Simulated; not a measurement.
# CaBr2: the cost of one run

Computed with an electronic-structure code (DFT PBE, scalar-relativistic, plane waves, PAW, unless a step names another level, unless a step's input says otherwise).

## (1) The structure to begin with

Symmetry: P6_3/mmc, No. 194, hexagonal system. Conventional cell: a = 4.112 Å, b = 4.112 Å, c = 15.188 Å, α = 90.00°, β = 90.00°, γ = 120.00°. Ca (site symmetry -6m2) has 6 Br at 2.95 Å as nearest neighbours. Around Br (site symmetry 3m) lie 3 Ca at 2.95 Å.

Coordinates:

```
Ca Br
1.0
     4.11163    0.00000    0.00000
    -2.05582    3.56078    0.00000
     0.00000    0.00000   15.18817
Ca Br
2 4
Direct
  0.00000 0.00000 0.25000
  0.00000 0.00000 0.75000
  0.33333 0.66667 0.36553
  0.66667 0.33333 0.86553
  0.33333 0.66667 0.13447
  0.66667 0.33333 0.63447
```

It is the end of an earlier relaxation with the same method, from a database cell with other species swapped in; it needn't be the stable form of this composition. At a tolerance of 0.02 Å it has space group P6_3/mmc (No. 194); it has 37.06 Å³/atom, an uncorrected energy of -1.94 eV/atom over the elements and, on its mesh, gap 4.06 eV.

## (2) Seeking the band edges over the whole zone

input.yaml reads:

```yaml
crystal:
  lattice:
    - [4.1116307312, 0.0, 0.0]
    - [-2.0558153656, 3.5607766642, 0.0]
    - [0.0, 0.0, 15.1881704273]
  atoms:
    - { symbol: Ca, position: [0.0, 0.0, 0.25] }
    - { symbol: Ca, position: [0.0, 0.0, 0.75] }
    - { symbol: Br, position: [0.3333333333, 0.6666666667, 0.365531006] }
    - { symbol: Br, position: [0.6666666667, 0.3333333333, 0.865531006] }
    - { symbol: Br, position: [0.3333333333, 0.6666666667, 0.134468994] }
    - { symbol: Br, position: [0.6666666667, 0.3333333333, 0.634468994] }
basis:
  ecutwfc: 420
kpoints:
  mp_grid: { grid: [6, 6, 2] }
  band_path: { path: [VBM, CBM], npoints: 2 }
hamiltonian:
  xc: pbe
scf:
  occupations: { method: gaussian, width: 0.02 }
output:
  forces: false
  stress: false
  eigenvalues: true
checkpoint:
  read: start.run
  write: ck
  compress: false
  write_wavefunctions: false
  write_every: 100000
```

Launch:

```
> dft run input.yaml --threads 1 --pin off --max-ram 2048MiB --backend cpu --events-out ev --progress --plain --runs-dir out
```

**Question.** How long does this run take on 1 thread of Arm Neoverse V2, shared host, and how much memory does it need?

About 20 s, with a peak of 0.38 GiB.
